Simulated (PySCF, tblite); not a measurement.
**C₅H₆BrFO: geometry, infrared bands and NMR shifts**

Wanted: the infrared bands and NMR shifts of C₅H₆BrFO (`F[C@H](Br)COC1=CC1`), by calculation.

The runs use tblite 0.8.0 and PySCF 2.14.0, with density-fitted response routines of our own; the level of theory stands in each step. All values are computed, except where a source is named. Atoms count from 0, in the outputs and in this text.

### Step 1. The starting structure

14 atoms, charge 0, multiplicity 1; geometry from: force field or distance geometry start.

Bonds of the start (Å): F0–C1 1.37, C1–Br2 1.97, C1–C3 1.52, C3–O4 1.43, O4–C5 1.37, C5–C6 1.33, C6–C7 1.42, C7–C5 1.44, C1–H8 1.09, C3–H9 1.09, C3–H10 1.11, C6–H11 1.08, C7–H12 1.07, C7–H13 1.09.

### Step 2. Optimising the geometry with GFN2-xTB

What the job is given:

```
{"job": {"kind": "relax", "xc": "GFN2-xTB", "basis": "xTB"}, "charge": 0, "multiplicity": 1}
F      3.079500    -1.444200    -0.722900
C      2.308500    -0.474100    -0.142400
Br     2.720000    -0.439500     1.779300
C      0.840700    -0.772300    -0.374800
O      0.059600     0.387900    -0.086400
C     -1.266400     0.090100    -0.287800
C     -2.170000     0.418900     0.631200
C     -2.317300     0.993200    -0.661300
H      2.612800     0.492900    -0.530500
H      0.701600    -1.066400    -1.413400
H      0.508200    -1.623300     0.255500
H     -1.911800     0.823000     1.599700
H     -2.071400     2.031200    -0.774100
H     -3.094600     0.582200    -1.299200
```

Run with:

```
> OMP_NUM_THREADS=1 python probes_run.py task.json out
```

One launch serves the whole session: the jobs run in the order shown.

The program printed:

```text
step      E/eV     max force
  0    -720.20843    4.085
  1    -720.42655    3.241
  2    -720.61764    1.495
  3    -720.81578    1.916
  4    -721.01955    1.985
  5    -721.20033    1.458
  6    -721.37008    1.441
  7    -721.54677    1.065
  8    -721.64711    0.880
  9    -721.71973    0.785
 10    -721.77614    0.480
 11    -721.80142    0.655
 12    -721.81751    0.447
 13    -721.82924    0.263
 14    -721.83879    0.202
 15    -721.84400    0.176
 16    -721.84986    0.216
 17    -721.85564    0.230
 18    -721.86370    0.266
 19    -721.87378    0.376
 20    -721.88605    0.428
 21    -721.89851    0.395
 22    -721.90951    0.328
 23    -721.91958    0.326
 24    -721.93084    0.395
 25    -721.94260    0.429
 26    -721.95395    0.337
 27    -721.96320    0.236
 28    -721.97068    0.294
 29    -721.97725    0.263
 30    -721.98146    0.211
 31    -721.98391    0.181
 32    -721.98660    0.133
 33    -721.99057    0.195
 34    -721.99346    0.177
 35    -721.99631    0.140
 36    -721.99814    0.140
 37    -722.00030    0.115
 38    -722.00297    0.190
 39    -722.00607    0.171
 40    -722.00966    0.198
 41    -722.01409    0.211
 42    -722.01974    0.198
 43    -722.02617    0.178
 44    -722.03203    0.174
 45    -722.03777    0.226
 46    -722.04560    0.292
 47    -722.05389    0.215
 48    -722.06168    0.288
 49    -722.06861    0.249
 50    -722.07659    0.239
 51    -722.08705    0.249
 52    -722.09837    0.293
 53    -722.11050    0.272
 54    -722.12001    0.266
 55    -722.12540    0.322
 56    -722.13308    0.249
 57    -722.14369    0.249
 58    -722.15423    0.323
 59    -722.16133    0.229
 60    -722.16588    0.192
 61    -722.16948    0.129
 62    -722.17111    0.109
 63    -722.17227    0.091
 64    -722.17274    0.073
 65    -722.17297    0.044
 66    -722.17319    0.039
 67    -722.17344    0.049
 68    -722.17368    0.047
 69    -722.17392    0.043
 70    -722.17420    0.045
 71    -722.17458    0.059
 72    -722.17508    0.074
 73    -722.17577    0.082
 74    -722.17674    0.083
 75    -722.17814    0.113
 76    -722.18008    0.118
 77    -722.18245    0.115
 78    -722.18506    0.154
 79    -722.18791    0.188
 80    -722.19107    0.215
 81    -722.19001    0.418
 82    -722.19802    0.197
 83    -722.20201    0.145
 84    -722.21118    0.219
 85    -722.21503    0.182
 86    -722.21863    0.095
 87    -722.22001    0.083
 88    -722.22093    0.069
 89    -722.22176    0.068
 90    -722.22261    0.066
 91    -722.22304    0.051
 92    -722.22332    0.051
 93    -722.22353    0.040
 94    -722.22370    0.031
 95    -722.22385    0.030
 96    -722.22399    0.036
 97    -722.22412    0.029
 98    -722.22421    0.018
 99    -722.22426    0.016
100    -722.22429    0.014
101    -722.22431    0.014
102    -722.22434    0.013
103    -722.22437    0.015
104    -722.22440    0.018
105    -722.22442    0.015
106    -722.22444    0.007
```

The steps of the relaxation: (not every step is listed)

```csv
step,energy from step 0 (eV),largest force (eV/Å)
0,0.0000,4.0851
1,-0.2181,3.2406
2,-0.4092,1.4953
3,-0.6073,1.9159
4,-0.8111,1.9850
5,-0.9919,1.4583
6,-1.1617,1.4406
7,-1.3383,1.0650
8,-1.4387,0.8803
17,-1.6472,0.2299
26,-1.7455,0.3374
35,-1.7879,0.1402
44,-1.8236,0.1743
53,-1.9021,0.2721
62,-1.9627,0.1087
71,-1.9661,0.0593
80,-1.9826,0.2146
89,-2.0133,0.0677
98,-2.0158,0.0184
101,-2.0159,0.0136
102,-2.0159,0.0126
103,-2.0159,0.0154
104,-2.0160,0.0177
105,-2.0160,0.0153
106,-2.0160,0.0073
```

Distances of close pairs at the start and the end, largest changes first:

```csv
bond,before (Å),after (Å),change (Å)
C6–C7,1.422,1.517,+0.095
C5–C7,1.435,1.487,+0.051
O4–C5,1.374,1.336,-0.038
C5–C6,1.330,1.299,-0.031
C6–H11,1.081,1.060,-0.021
C3–O4,1.428,1.408,-0.020
F0–C1,1.368,1.353,-0.015
C3–H10,1.110,1.096,-0.014
```

The next job starts from the end point, and lists it.

### Step 3. Vibrational analysis with GFN2-xTB

What the job is given:

```
{"job": {"kind": "ir", "xc": "GFN2-xTB", "basis": "xTB"}, "charge": 0, "multiplicity": 1}
F      3.036185    -1.384890     0.137066
C      2.117083    -0.421107    -0.101331
Br     1.813729     0.546775     1.574154
C      0.831764    -1.049494    -0.637745
O     -0.013240    -0.069743    -1.193840
C     -1.007219     0.358358    -0.410063
C     -1.722700     0.312874     0.673592
C     -2.143117     1.316857    -0.383120
H      2.543670     0.295673    -0.811557
H      1.113171    -1.732062    -1.448922
H      0.324048    -1.614575     0.152571
H     -1.925823    -0.056883     1.645503
H     -1.946468     2.373348    -0.233191
H     -3.021760     1.124394    -0.990262
```

The program printed:

```text
mode    cm-1     km/mol
  1      24.1      1.43
  2      51.2      0.64
  3      78.2      0.68
  4     149.1      1.69
  5     234.8      6.26
  6     274.4     12.25
  7     342.5      3.24
  8     379.7     17.55
  9     405.4     15.76
 10     537.2      3.15
 11     576.1      4.43
 12     599.6     22.47
 13     759.1     21.65
 14     930.8      0.41
 15     973.1      6.44
 16     995.6      0.20
 17    1021.2     28.06
 18    1027.4     17.31
 19    1056.2      5.33
 20    1062.1     26.18
 21    1080.0    146.71
 22    1103.3    117.75
 23    1184.7     20.76
 24    1232.5     58.76
 25    1237.1     22.53
 26    1245.8      7.10
 27    1318.3      2.71
 28    1434.1     10.14
 29    1491.8      8.90
 30    1908.4    166.11
 31    2933.8      0.20
 32    2940.4      8.13
 33    2948.1     19.00
 34    2997.3     57.03
 35    3015.3     55.06
 36    3260.8      4.93
```

The strongest bands and the atoms that carry them (share of the mass-weighted mode):

```csv
cm⁻¹,km/mol,atoms
1021,28.1,"C3 25 %, C1 23 %, H12 10 %"
1062,26.2,"H12 27 %, H13 26 %, C7 23 %, C3 10 %"
1080,146.7,"C1 47 %, F0 20 %, C3 13 %"
1103,117.8,"O4 32 %, C6 20 %, C3 12 %, C7 11 %"
1232,58.8,"H8 43 %, H10 24 %, H9 15 %"
1908,166.1,"C5 61 %, C6 28 %"
2997,57.0,"H13 54 %, H12 37 %"
3015,55.1,"H12 57 %, H13 39 %"
```

### Step 4. NMR shieldings: PBE0/pcSseg-1

Same as in step 3 but for these lines:

```diff
@@ -1,2 +1,2 @@
-{"job": {"kind": "ir", "xc": "GFN2-xTB", "basis": "xTB"}, "charge": 0, "multiplicity": 1}
+{"job": {"kind": "nmr", "xc": "PBE0", "basis": "pcSseg-1"}, "charge": 0, "multiplicity": 1}
 F      3.036185    -1.384890     0.137066
```

Level: GIAO PBE0/pcSseg-1 NMR shielding, non-relativistic, gas phase.

The program printed:

```text
coarse grid: 58544 points
cycle   1  E = -2942.1358762641  dE =  1.165e-01  |g| = 9.402e-01  |ddm| = 3.476e+00
cycle   2  E = -2942.0590028414  dE =  7.687e-02  |g| = 1.001e+00  |ddm| = 1.081e+00
cycle   3  E = -2942.2192370333  dE = -1.602e-01  |g| = 2.424e-01  |ddm| = 7.579e-01
cycle   4  E = -2942.2290659265  dE = -9.829e-03  |g| = 5.810e-02  |ddm| = 1.765e-01
cycle   5  E = -2942.2295156549  dE = -4.497e-04  |g| = 2.268e-02  |ddm| = 6.155e-02
cycle   6  E = -2942.2296179236  dE = -1.023e-04  |g| = 6.117e-03  |ddm| = 2.187e-02
cycle   7  E = -2942.2296261258  dE = -8.202e-06  |g| = 1.158e-03  |ddm| = 6.080e-03
final grid: 124160 points
cycle   8  E = -2942.2296547988  dE =  2.993e-07  |g| = 1.680e-03  |ddm| = 3.178e-03
cycle   9  E = -2942.2296537918  dE =  1.007e-06  |g| = 2.677e-03  |ddm| = 3.414e-03
cycle  10  E = -2942.2296554576  dE = -1.666e-06  |g| = 3.420e-04  |ddm| = 2.132e-03
cycle  11  E = -2942.2296554828  dE = -2.516e-08  |g| = 4.819e-05  |ddm| = 3.044e-04
cycle  12  E = -2942.2296554832  dE = -4.247e-10  |g| = 1.082e-05  |ddm| = 4.492e-05
converged SCF energy = -2942.2296554832

GIAO shielding tensors (ppm)
atom      isotropic    diamagn.    paramagn.     s11        s22        s33       span
  0 F      334.468     467.292    -132.824    262.283    312.969    428.152    165.870
  1 C       73.526     244.598    -171.072     30.271     75.142    115.166     84.895
  2 Br    1955.601    3123.493   -1167.892   1321.694   1637.390   2907.720   1586.027
  3 C      107.077     245.089    -138.012     87.147     96.194    137.890     50.743
  4 O      230.642     395.387    -164.745    128.992    238.113    324.820    195.829
  5 C       37.106     247.758    -210.651    -95.336     92.649    114.006    209.342
  6 C      114.485     259.824    -145.339     19.610    145.483    178.362    158.752
  7 C      168.572     253.835     -85.263    137.227    149.704    218.784     81.557
  8 H       24.940      28.390      -3.450     21.444     23.559     29.817      8.373
  9 H       26.883      27.784      -0.901     22.398     26.993     31.256      8.858
 10 H       27.212      29.716      -2.504     24.318     27.804     29.515      5.197
 11 H       26.705      32.617      -5.912     22.997     25.234     31.884      8.888
 12 H       29.890      30.620      -0.730     24.038     28.288     37.345     13.306
 13 H       29.911      30.005      -0.094     24.200     27.076     38.458     14.259
```

Wall time 34 s (1 thread of Arm Neoverse V2, shared host); peak memory 0.99 GiB.

Shifts follow as δ = σ(reference) − σ, with reference shieldings (ppm) from runs at the same level and on the same kind of geometry: 1H TMS 31.72, 13C TMS 186.9, 19F CFCl3 170.9, 17O H2O 336.1, 79Br HBr 2622. The references are single molecules in the gas phase, so shifts against H2O, NH3, PH3, H3PO4 or CFCl3 are not on the usual liquid scales and can be off by tens of ppm.

```csv
atoms,environment,σ (ppm),δ (ppm),δ scaled to CDCl3
C5,alkene carbon bearing oxygen,37.1,149.8,144.3
C1,sp3 CH bonded to Br and F,73.5,113.4,93.9
C3,sp3 CH2 bonded to O,107.1,79.8,76.0
C6,β carbon of an enol-ether or enamine type C=C,114.5,72.4,68.8
C7,three-membered-ring carbon,168.6,18.4,16.0
H8,hydrogen on an sp3 CH bonded to Br and F,24.94,6.78,6.49
H11,hydrogen on a β carbon of an enol-ether or enamine type C=C,26.71,5.01,4.83
H9,hydrogen on an sp3 CH2 bonded to O,26.88,4.83,4.66
H10,hydrogen on an sp3 CH2 bonded to O,27.21,4.50,4.35
H12,hydrogen on a three-membered-ring carbon,29.89,1.83,1.83
H13,hydrogen on a three-membered-ring carbon,29.91,1.81,1.81
F0,fluorine on an sp3 carbon,334.5,-163.5,–
Br2,bromine bonded to C,1956,666,–
O4,ether oxygen,230.6,105.4,–
```

The scaled column applies a straight-line fit of computed shieldings to shifts measured in CDCl3, with any fitted terms for Cl, Br or S neighbours, and one for carbons that bear F (root-mean-square error 0.16 ppm for H, 1.9 ppm for C).

Charges from the same density, by scheme (e):

```csv
atoms,Mulliken,IAO,Hirshfeld,ESP fit
F0,-0.28,-0.28,-0.09,-0.14
C1,0.19,0.13,0.08,-0.12
Br2,-0.14,-0.06,-0.04,-0.07
C3,0.07,-0.07,0.00,0.29
O4,-0.45,-0.31,-0.09,-0.35
C5,0.18,0.19,0.06,0.20
C6,-0.20,-0.26,-0.10,-0.31
C7,-0.14,-0.26,-0.10,-0.15
```

Mayer bond orders: F0–C1 0.93, C1–Br2 1.01, C1–C3 0.99, C3–O4 0.89, O4–C5 1.05, C5–C6 1.70, C6–C7 0.88, C7–C5 1.02.

Ring of atoms C5, C6, C7: NICS(0) -32.3, NICS(1) -5.6, NICS(1)zz -11.8 ppm (means of both faces).

In rings of three or four atoms NICS is ruled by the nearby σ bonds, so it says little on aromaticity.

### Step 5. Outcome

```
                                 quantity                                   value
strongest single infrared mode (GFN2-xTB)                   1908 cm⁻¹, 166 km/mol
             zero-point energy (GFN2-xTB)                           61.2 kcal/mol
   13C shifts against TMS (PBE0/pcSseg-1)      149.8, 113.4, 79.8, 72.4, 18.4 ppm
    1H shifts against TMS (PBE0/pcSseg-1)  6.78, 5.01, 4.83, 4.50, 1.83, 1.81 ppm
 19F shifts against CFCl3 (PBE0/pcSseg-1)                              -163.5 ppm
  79Br shifts against HBr (PBE0/pcSseg-1)                                 666 ppm
   17O shifts against H2O (PBE0/pcSseg-1)                               105.4 ppm
```

**Reading.** The optimisation took 106 steps and gained 2.016 eV; among the close pairs (by a distance rule), C6–C7 changed most, from 1.422 to 1.517 Å. No mode is imaginary among the 36: a minimum at this level. The strongest single mode, at 1908 cm⁻¹, moves mainly C5. Unscaled tight-binding wavenumbers are off by several per cent, some by more. Its intensities can rank the bands wrongly. C1 stands next to heavy halogen, whose spin-orbit shielding this run leaves out, so the computed shift lies too far downfield, most of all for carbon beside Br or I. C5 (alkene carbon bearing oxygen) lies farthest downfield among carbon, at 149.8 ppm; an sp2 carbon further deshielded by the attached heteroatom. H8 (hydrogen on an sp3 CH bonded to Br and F) lies farthest downfield among hydrogen, at 6.78 ppm; its carbon carries Br and F, which withdraws density. At PBE0/pcSseg-1: Shielding is most anisotropic at Br2 (span 1586 ppm, paramagnetic term -1168 ppm). Spin-orbit coupling is left out, which matters for shieldings and couplings at and beside the heavy atoms.
